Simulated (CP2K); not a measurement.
# C2H7Al2Cl (SMILES [CH3][Al]([AlH2])[CH2]Cl) at GFN1-xTB

What is the vertical ionisation energy of C2H7Al2Cl at GFN1-xTB? 

The results are computed with CP2K 2026.2.

2 further runs of the same task are left out: 2 set aside as unsound or not needed.

## Step 1: The structure to begin with

C2H7Al2Cl: 12 atoms, total charge 0, spin state singlet. SMILES: `[CH3][Al]([AlH2])[CH2]Cl`. Geometry: a rough force-field guess. This is one conformer, not always the lowest.

Bond lengths: C1–Al2 1.946 Å, Al2–Al3 2.467 Å, Al2–C4 1.992 Å, C4–Cl5 1.780 Å, C1–H6 1.186 Å, C1–H7 1.105 Å, C1–H8 1.069 Å, Al3–H9 1.634 Å, Al3–H10 1.608 Å, C4–H11 1.057 Å, C4–H12 1.158 Å. Some angles: C1–Al2–Al3 120.3°, C1–Al2–C4 121.7°, Al3–Al2–C4 118.1°, Al2–C4–Cl5 110.1°, Al2–C1–H6 108.8°, Al2–C1–H7 111.6°, Al2–C1–H8 111.1°, Al2–Al3–H9 120.9°, Al2–Al3–H10 120.3°, Al2–C4–H11 111.1°.

## Step 2: The energy at GFN1-xTB

gas.inp reads:

```
&GLOBAL
    PROJECT_NAME gas
    RUN_TYPE ENERGY
    PRINT_LEVEL MEDIUM
&END GLOBAL

&FORCE_EVAL
    METHOD QS
    &DFT
        &QS
            METHOD XTB
            EPS_DEFAULT 1.0E-10
            &XTB
                GFN_TYPE TBLITE
                &TBLITE
                    METHOD GFN1
                &END TBLITE
                CHECK_ATOMIC_CHARGES F
            &END XTB
        &END QS
        &POISSON
            PERIODIC NONE
            POISSON_SOLVER ANALYTIC
        &END POISSON
        &SCF
            SCF_GUESS ATOMIC
            EPS_SCF 1.0E-06
            MAX_SCF 150
            ADDED_MOS 2
            &DIAGONALIZATION
                ALGORITHM STANDARD
            &END DIAGONALIZATION
            &MIXING
                METHOD DIRECT_P_MIXING
                ALPHA 0.4
            &END MIXING
            &SMEAR ON
                METHOD FERMI_DIRAC
                ELECTRONIC_TEMPERATURE [K] 300
            &END SMEAR
        &END SCF
        ! extra output
        &PRINT
            &MOMENTS
                PERIODIC F
                REFERENCE COM
                MAX_MOMENT 1
            &END MOMENTS
            &MO ON
                ENERGIES T
                OCCUPATION_NUMBERS T
                NDIGITS 6
                &EACH
                    QS_SCF 0
                &END EACH
                ADD_LAST NUMERIC
            &END MO
            &HIRSHFELD OFF
            &END HIRSHFELD
        &END PRINT
    &END DFT
    &SUBSYS
        &CELL
            ABC 21.4 21.5 20.8
            PERIODIC NONE
        &END CELL
        &COORD
            C     -1.654100     0.232700     1.074000
            Al    -0.016200    -0.021200     0.053900
            Al     1.714300     1.736100     0.023500
            C      0.338700    -1.703400    -0.952100
            Cl     0.502400    -1.354600    -2.689600
            H     -2.216900     1.191600     0.661700
            H     -1.442700     0.432700     2.139900
            H     -2.321800    -0.591200     0.941000
            H      1.526800     3.114800     0.880500
            H      3.100400     1.497800    -0.756400
            H      1.151900    -2.233000    -0.533000
            H     -0.605800    -2.357400    -0.809300
        &END COORD
        &TOPOLOGY
            &CENTER_COORDINATES
            &END CENTER_COORDINATES
        &END TOPOLOGY
    &END SUBSYS
&END FORCE_EVAL
```

The run is started by

```console
$ OMP_NUM_THREADS=1 cp2k.psmp gas.inp > gas.out
```

The program printed:

```text
CP2K| version string:                                       CP2K version 2026.2
[...]
 GLOBAL| Method name                                                        CP2K
[...]
 GLOBAL| Run type                                                         ENERGY
[...]
                             - Atoms:                                         12
[...]
                             - Spherical basis functions:                     49
[...]
 Number of electrons:                                                         28
[...]
  *** SCF run converged in    11 steps ***
[...]
  Fermi energy:                                                -0.26448243589723
[...]
 TB_DIPOLE| Moment [Debye]         -0.70847562      -0.26619140       1.33337629
 TB_DIPOLE| Derivative [a.u.]       0.00000000       0.00000000       0.00000000
[...]
 ENERGY| Total FORCE_EVAL ( QS ) energy [hartree]            -14.744040394941901
[...]
```

Run time: 0.22 s. Hardware: 1 thread of Arm Neoverse V2, shared host.

## Step 3: The doublet cation, same level

molecule.inp reads:

```
&global
    project_name molecule
    run_type ENERGY
    print_level MEDIUM
&end global
&force_eval
    method QUICKSTEP
    &dft
        charge 1
        multiplicity 2
        uks T
        # Quickstep
        &qs
            method XTB
            eps_default 1.0E-10
            &xtb
                gfn_type TBLITE
                &tblite
                    method GFN1
                &end tblite
                check_atomic_charges F
            &end xtb
        &end qs
        &poisson
            periodic NONE
            poisson_solver ANALYTIC
        &end poisson
        # self-consistent field
        &scf
            scf_guess ATOMIC
            eps_scf 1.0E-06
            max_scf 150
            added_mos 8
            &diagonalization
                algorithm STANDARD
            &end diagonalization
            &mixing
                method DIRECT_P_MIXING
                alpha 0.4
            &end mixing
        &end scf
        # extra output
        &print
            &moments
                periodic F
                reference COM
                max_moment 1
            &end moments
            &mo ON
                energies T
                occupation_numbers T
                ndigits 6
                &each
                    qs_scf 0
                &end each
                add_last NUMERIC
            &end mo
            &hirshfeld OFF
            &end hirshfeld
        &end print
    &end dft
    # structure
    &subsys
        &cell
            abc 21.4 21.5 20.8
            periodic NONE
        &end cell
        &coord
            C     -1.654100     0.232700     1.074000
            Al    -0.016200    -0.021200     0.053900
            Al     1.714300     1.736100     0.023500
            C      0.338700    -1.703400    -0.952100
            Cl     0.502400    -1.354600    -2.689600
            H     -2.216900     1.191600     0.661700
            H     -1.442700     0.432700     2.139900
            H     -2.321800    -0.591200     0.941000
            H      1.526800     3.114800     0.880500
            H      3.100400     1.497800    -0.756400
            H      1.151900    -2.233000    -0.533000
            H     -0.605800    -2.357400    -0.809300
        &end coord
        &topology
            &center_coordinates
            &end center_coordinates
        &end topology
    &end subsys
&end force_eval
```

The run is started by

```console
$ OMP_NUM_THREADS=1 cp2k.psmp molecule.inp > molecule.out
```

The program printed:

```text
CP2K| version string:                                       CP2K version 2026.2
[...]
 GLOBAL| Method name                                                        CP2K
[...]
 GLOBAL| Run type                                                         ENERGY
[...]
                             - Atoms:                                         12
[...]
                             - Spherical basis functions:                     49
[...]
 Number of electrons:                                                         14
[...]
  *** SCF run converged in    16 steps ***
[...]
  Fermi energy:                                                -0.54753938864152
[...]
 TB_DIPOLE| Moment [Debye]          0.31376193       2.38378102       3.51358445
 TB_DIPOLE| Derivative [a.u.]       0.00000000       0.00000000       0.00000000
[...]
 ENERGY| Total FORCE_EVAL ( QS ) energy [hartree]            -14.287646085748719
[...]
```

Wall time 0.26 s (1 thread of Arm Neoverse V2, shared host).

## Step 4: Results

At GFN1-xTB:

| quantity | value |
| --- | --- |
| singlet C2H7Al2Cl: total energy | -14.74404 Eh |
| singlet C2H7Al2Cl: dipole moment (from atomic charges alone) | 1.53 D |
| singlet C2H7Al2Cl: HOMO energy | -10.06 eV |
| singlet C2H7Al2Cl: LUMO energy | -6.30 eV |
| singlet C2H7Al2Cl: HOMO–LUMO gap | 3.76 eV |
| doublet cation: total energy | -14.28765 Eh |
| doublet cation: HOMO energy (highest over α and β) | -15.02 eV |
| doublet cation: LUMO energy (lowest over α and β) | -14.78 eV |
| vertical ionisation energy (to the doublet cation) | 12.419 eV |

In words: Removing an electron at fixed nuclei costs 12.42 eV (1198 kJ/mol). No empirical shift is applied, and without it xTB methods put this difference several eV too high. The dipole (singlet C2H7Al2Cl) comes from point charges on the atoms alone, without atomic dipoles, so it is partial.
